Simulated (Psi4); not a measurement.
# SiCl3O (SMILES [O][Si](Cl)(Cl)Cl): UB2PLYP/def2-SVP (density fitting for correlation), part 2 of 2

Psi4 1.11.

## 3. The singlet cation at the same level

Input file input.in:

```
memory 2200 mb

molecule molecule1 {
  1 1
  O      1.54012679    -2.02351873     1.96399236
  Si     0.07294343    -0.03552685     0.07747877
  Cl    -2.90356419     1.61684967     1.79618468
  Cl    -1.02574334    -2.39144841    -2.71874898
  Cl     2.41053464     2.69456048    -1.19733047
  units au
  symmetry c1
  no_reorient
  no_com
}

set {
  puream true
  e_convergence 1e-09
  d_convergence 1e-08
  scf_type pk
  dft_radial_points 99
  dft_spherical_points 590
  num_frozen_docc 21
}

energy('b2plyp/def2-SVP')
```

Started as:

```console
psi4 -i input.in -o input.out -n 1
```

input.out:

```text
Psi4 1.11 release

   => Loading Basis Set <=

    Name: DEF2-SVP
    Role: ORBITAL
    Keyword: BASIS

         ---------------------------------------------------------
                                   SCF
                              RKS Reference
                        1 Threads,   2098 MiB Core
         ---------------------------------------------------------

  ==> Geometry <==

    Molecular point group: c1
    Full point group: C1

    Geometry (in Bohr), charge = 1, multiplicity = 1:

       Center              X                  Y                   Z               Mass
    ------------   -----------------  -----------------  -----------------  -----------------
         O            1.540126790000    -2.023518730000     1.963992360000    15.994914619570
         SI           0.072943430000    -0.035526850000     0.077478770000    27.976926534650
         CL          -2.903564190000     1.616849670000     1.796184680000    34.968852682000
         CL          -1.025743340000    -2.391448410000    -2.718748980000    34.968852682000
         CL           2.410534640000     2.694560480000    -1.197330470000    34.968852682000

  Running in c1 symmetry.

  Rotational constants: A =      0.06310  B =      0.06043  C =      0.04350 [cm^-1]
  Rotational constants: A =   1891.80736  B =   1811.60868  C =   1304.17031 [MHz]
  Nuclear repulsion =  433.997072803085700

  Charge       = 1
  Multiplicity = 1
  Electrons    = 72
  Nalpha       = 36
  Nbeta        = 36

  ==> Algorithm <==

  SCF Algorithm Type is PK.
  DIIS enabled.
  MOM disabled.
  Fractional occupation disabled.
  Guess Type is SAD.
  Energy threshold   = 1.00e-09
  Density threshold  = 1.00e-08
  Integral threshold = 1.00e-12

  ==> Primary Basis <==

  Basis Set: DEF2-SVP
    Blend: DEF2-SVP
    Number of shells: 38
    Number of basis functions: 86
    Number of Cartesian functions: 91
    Spherical Harmonics?: true
    Max angular momentum: 2

  ==> DFT Potential <==

   => LibXC <=

    Version 7.1.2

   => Composite Functional: B2PLYP <=

    B2PLYP Double Hybrid Exchange-Correlation Functional

    Deriv               =              1
    GGA                 =           TRUE
    Meta                =          FALSE

    Exchange Hybrid     =           TRUE
    MP2 Hybrid          =           TRUE

   => Exchange Functionals <=

    0.4700     XC_GGA_X_B88

   => Exact (HF) Exchange <=

    0.5300               HF

   => Correlation Functionals <=

    0.7300     XC_GGA_C_LYP

   => MP2 Correlation <=

    0.2700       MP2

   => LibXC Density Thresholds  <==

    XC_GGA_C_LYP:  1.00E-14
    XC_GGA_X_B88:  1.00E-15

   => Molecular Quadrature <=

    Radial Scheme          =       TREUTLER
    Pruning Scheme         =           NONE
    Nuclear Scheme         =       TREUTLER

    Blocking Scheme        =         OCTREE
    BS radius alpha        =              1
    Pruning alpha          =              1
    Radial Points          =             99
    Spherical Points       =            590
    Total Points           =         271524
    Total Blocks           =           2061
    Max Points             =            256
    Max Functions          =             81
    Weights Tolerance      =       1.00E-15

  ==> Integral Setup <==

  Using in-core PK algorithm.
   Calculation information:
      Number of atoms:                   5
      Number of AO shells:              38
      Number of primitives:             84
      Number of atomic orbitals:        91
      Number of basis functions:        86

      Integral cutoff                 1.00e-12
      Number of threads:                 1

  Performing in-core PK
  Using 13998822 doubles for integral storage.
  We computed 215496 shell quartets total.
  Whereas there are 274911 unique shell quartets.

  ==> DiskJK: Disk-Based J/K Matrices <==

    J tasked:                  Yes
    K tasked:                  Yes
    wK tasked:                  No
    Memory [MiB]:             1099
    Schwarz Cutoff:          1E-12

  Cached 100.0% of DFT collocation blocks in 0.463 [GiB].

  Minimum eigenvalue in the overlap matrix is 1.5987382066E-02.
  Reciprocal condition number of the overlap matrix is 4.4832003101E-03.
    Using symmetric orthogonalization.

  ==> Pre-Iterations <==

  SCF Guess: Superposition of Atomic Densities via on-the-fly atomic UHF (no occupation information).

   -------------------------
    Irrep   Nso     Nmo
   -------------------------
     A         86      86
   -------------------------
    Total      86      86
   -------------------------

  ==> Iterations <==

                        Total Energy        Delta E     RMS |[F,P]|

   @RKS iter SAD: -1743.73106809102569   -1.74373e+03   0.00000e+00
   @RKS iter   1: -1743.02315435942160    7.07914e-01   9.32021e-03 ADIIS/DIIS
   @RKS iter   2: -1738.07308865386494    4.95007e+00   2.66102e-02 ADIIS/DIIS
   @RKS iter   3: -1743.16004381623588   -5.08696e+00   8.93368e-03 ADIIS/DIIS
   @RKS iter   4: -1743.36756505723019   -2.07521e-01   5.26215e-03 ADIIS/DIIS
   @RKS iter   5: -1743.47406271114028   -1.06498e-01   2.12902e-03 ADIIS/DIIS
   @RKS iter   6: -1743.49433315076794   -2.02704e-02   1.28007e-03 ADIIS/DIIS
   @RKS iter   7: -1743.49955434028880   -5.22119e-03   5.42696e-04 ADIIS/DIIS
   @RKS iter   8: -1743.50007930314132   -5.24963e-04   4.18718e-04 ADIIS/DIIS
   @RKS iter   9: -1743.50080271325419   -7.23410e-04   1.00180e-04 ADIIS/DIIS
   @RKS iter  10: -1743.50087084333177   -6.81301e-05   5.78684e-05 DIIS
   @RKS iter  11: -1743.50092492121917   -5.40779e-05   2.52609e-05 DIIS
   @RKS iter  12: -1743.50093943365914   -1.45124e-05   1.07323e-05 DIIS
   @RKS iter  13: -1743.50094057901288   -1.14535e-06   3.76177e-06 DIIS
   @RKS iter  14: -1743.50094081018756   -2.31175e-07   1.38041e-06 DIIS
   @RKS iter  15: -1743.50094087748812   -6.73006e-08   6.08486e-07 DIIS
   @RKS iter  16: -1743.50094090664038   -2.91523e-08   2.69941e-07 DIIS
   @RKS iter  17: -1743.50094091591086   -9.27048e-09   1.23754e-07 DIIS
   @RKS iter  18: -1743.50094091763913   -1.72827e-09   7.29338e-08 DIIS
   @RKS iter  19: -1743.50094091804567   -4.06544e-10   6.10321e-08 DIIS
   @RKS iter  20: -1743.50094091831852   -2.72848e-10   5.77323e-08 DIIS
   @RKS iter  21: -1743.50094091871529   -3.96767e-10   5.65326e-08 DIIS
   @RKS iter  22: -1743.50094091963956   -9.24274e-10   5.40992e-08 DIIS
   @RKS iter  23: -1743.50094092253016   -2.89060e-09   4.72804e-08 DIIS
   @RKS iter  24: -1743.50094092355562   -1.02546e-09   4.49609e-08 DIIS
   @RKS iter  25: -1743.50094092428435   -7.28733e-10   3.82814e-08 DIIS
   @RKS iter  26: -1743.50094092485142   -5.67070e-10   2.81780e-08 DIIS
   @RKS iter  27: -1743.50094092509039   -2.38970e-10   1.61452e-08 DIIS
   @RKS iter  28: -1743.50094092515769   -6.73026e-11   1.09946e-08 DIIS
   @RKS iter  29: -1743.50094092517179   -1.40972e-11   5.14319e-09 DIIS
  Energy and wave function converged.

  ==> Post-Iterations <==

   Electrons on quadrature grid:
      Ntotal   =   71.9999987570 ; deviation = -1.243e-06

    Orbital Energies [Eh]
    ---------------------

    Doubly Occupied:

       1A   -103.192595     2A   -103.131385     3A   -103.131184
       4A    -67.598321     5A    -20.136104     6A    -10.224536
       7A    -10.164865     8A    -10.164669     9A     -7.869027
      10A     -7.866018    11A     -7.862354    12A     -7.809342
      13A     -7.809149    14A     -7.805667    15A     -7.805466
      16A     -7.803681    17A     -7.803488    18A     -6.000580
      19A     -4.259375    20A     -4.258667    21A     -4.257922
      22A     -1.409842    23A     -1.234991    24A     -1.191977
      25A     -1.172123    26A     -0.862014    27A     -0.774762
      28A     -0.767221    29A     -0.743819    30A     -0.698475
      31A     -0.665051    32A     -0.660438    33A     -0.641007
      34A     -0.632156    35A     -0.607264    36A     -0.602814

    Virtual:

      37A     -0.497520    38A     -0.157581    39A     -0.117232
      40A     -0.094254    41A     -0.080601    42A     -0.027061
      43A      0.137887    44A      0.156148    45A      0.199400
      46A      0.203950    47A      0.245163    48A      0.338989
      49A      0.351529    50A      0.444354    51A      0.461055
      52A      0.463393    53A      0.559054    54A      0.588964
      55A      0.590111    56A      0.590330    57A      0.616600
      58A      0.636004    59A      0.636259    60A      0.637247
      61A      0.643449    62A      0.644552    63A      0.659763
      64A      0.686910    65A      0.689295    66A      0.708800
      67A      0.818830    68A      0.824584    69A      0.831462
      70A      0.841739    71A      0.862506    72A      0.884535
      73A      0.892259    74A      0.910472    75A      0.942767
      76A      1.013163    77A      1.027674    78A      1.167731
      79A      1.233562    80A      1.276254    81A      1.291206
      82A      2.419871    83A      2.423077    84A      2.523568
      85A      2.553691    86A      2.948849

    Final Occupation by Irrep:
              A
    DOCC [    36 ]
    NA   [    36 ]
    NB   [    36 ]

  @RKS Final Energy: -1743.50094092517179

   => Energetics <=

    Nuclear Repulsion Energy =            433.9970728030857003
    One-Electron Energy =               -3256.9991727326168984
    Two-Electron Energy =                1133.8060717216153535
    DFT Exchange-Correlation Energy =     -54.3049127172560588
    Empirical Dispersion Energy =           0.0000000000000000
    VV10 Nonlocal Energy =                  0.0000000000000000
    Total Energy =                      -1743.5009409251717898

Computation Completed

Properties will be evaluated at   0.000000,   0.000000,   0.000000 [a0]

Properties computed using the SCF density matrix

 Multipole Moments:

 ------------------------------------------------------------------------------------
     Multipole            Electronic (a.u.)      Nuclear  (a.u.)        Total (a.u.)
 ------------------------------------------------------------------------------------

 L = 1.  Multiply by 2.5417464519 to convert [e a0] to [Debye]
 Dipole X            :         12.2498995          -12.4769168           -0.2270173
 Dipole Y            :        -16.1726063           15.9538238           -0.2187825
 Dipole Z            :         18.7178945          -19.2415694           -0.5236749
 Magnitude           :                                                    0.6112594

 ------------------------------------------------------------------------------------

	total time  =         19 seconds =       0.32 minutes

   => Loading Basis Set <=

    Name: (DEF2-SVP AUX)
    Role: RIFIT
    Keyword: DF_BASIS_MP2

	 --------------------------------------------------------
	                          DF-MP2
	      2nd-Order Density-Fitted Moller-Plesset Theory
	              RMP2 Wavefunction,   1 Threads

	 --------------------------------------------------------

   => Auxiliary Basis Set <=

  Basis Set: (DEF2-SVP AUX)
    Blend: DEF2-SVP-RI
    Number of shells: 96
    Number of basis functions: 296
    Number of Cartesian functions: 347
    Spherical Harmonics?: true
    Max angular momentum: 3

	 --------------------------------------------------------
	                 NBF =    86, NAUX =   296
	 --------------------------------------------------------
	   CLASS    FOCC     OCC    AOCC    AVIR     VIR    FVIR
	   PAIRS      21      36      15      50      50       0
	 --------------------------------------------------------

	-----------------------------------------------------------
	 ==================> DF-MP2 Energies <====================
	-----------------------------------------------------------
	 Reference Energy          =   -1743.5009409251717898 [Eh]
	 Singles Energy            =      -0.0000000000000000 [Eh]
	 Same-Spin Energy          =      -0.2401460990867855 [Eh]
	 Opposite-Spin Energy      =      -0.6743525494747996 [Eh]
	 Correlation Energy        =      -0.9144986485615851 [Eh]
	 Total Energy              =   -1744.4154395737334653 [Eh]
	-----------------------------------------------------------
	 ================> DF-SCS-MP2 Energies <==================
	-----------------------------------------------------------
	 SCS Same-Spin Scale       =       0.3333333333333333 [-]
	 SCS Opposite-Spin Scale   =       1.2000000000000000 [-]
	 SCS Same-Spin Energy      =      -0.0800486996955952 [Eh]
	 SCS Opposite-Spin Energy  =      -0.8092230593697595 [Eh]
	 SCS Correlation Energy    =      -0.8892717590653546 [Eh]
	 SCS Total Energy          =   -1744.3902126842372127 [Eh]
	-----------------------------------------------------------

    B2PLYP Energy Summary
    ---------------------
    DFT Reference Energy                  = -1743.5009409251717898
    Scaled MP2 Correlation                =    -0.2469146351116280
    @Final double-hybrid DFT total energy = -1743.7478555602833694

	total time  =          0 seconds =       0.00 minutes

    Psi4 run time: 0:00:19.48
```

Wall time 21 s (1 thread of Intel Xeon Platinum 8259CL at 2.50GHz (Skylake/Cascade Lake), shared host); peak memory 0.8 GiB.

## 4. Outcome

What follows sums up all 2 parts.

At UB2PLYP/def2-SVP (density fitting for correlation), 21 core orbitals frozen:

| quantity | value |
| --- | --- |
| doublet SiCl3O: total energy | -1744.20731 Eh |
| doublet SiCl3O: HOMO energy (SCF part's orbitals) (highest over α and β) | -10.74 eV |
| doublet SiCl3O: LUMO energy (SCF part's orbitals) (lowest over α and β) | -3.16 eV |
| doublet SiCl3O: ⟨S²⟩ | 0.754 |
| singlet cation: total energy | -1743.74786 Eh |
| singlet cation: HOMO energy (SCF part's orbitals) | -16.40 eV |
| singlet cation: LUMO energy (SCF part's orbitals) | -13.54 eV |
| singlet cation: HOMO–LUMO gap (SCF part's orbitals) | 2.87 eV |
| vertical ionisation energy (to the singlet cation) | 12.502 eV |

What this shows: Removing an electron at fixed nuclei costs 12.50 eV (1206 kJ/mol). Only the singlet of the ionised species was computed; a triplet could lie lower.
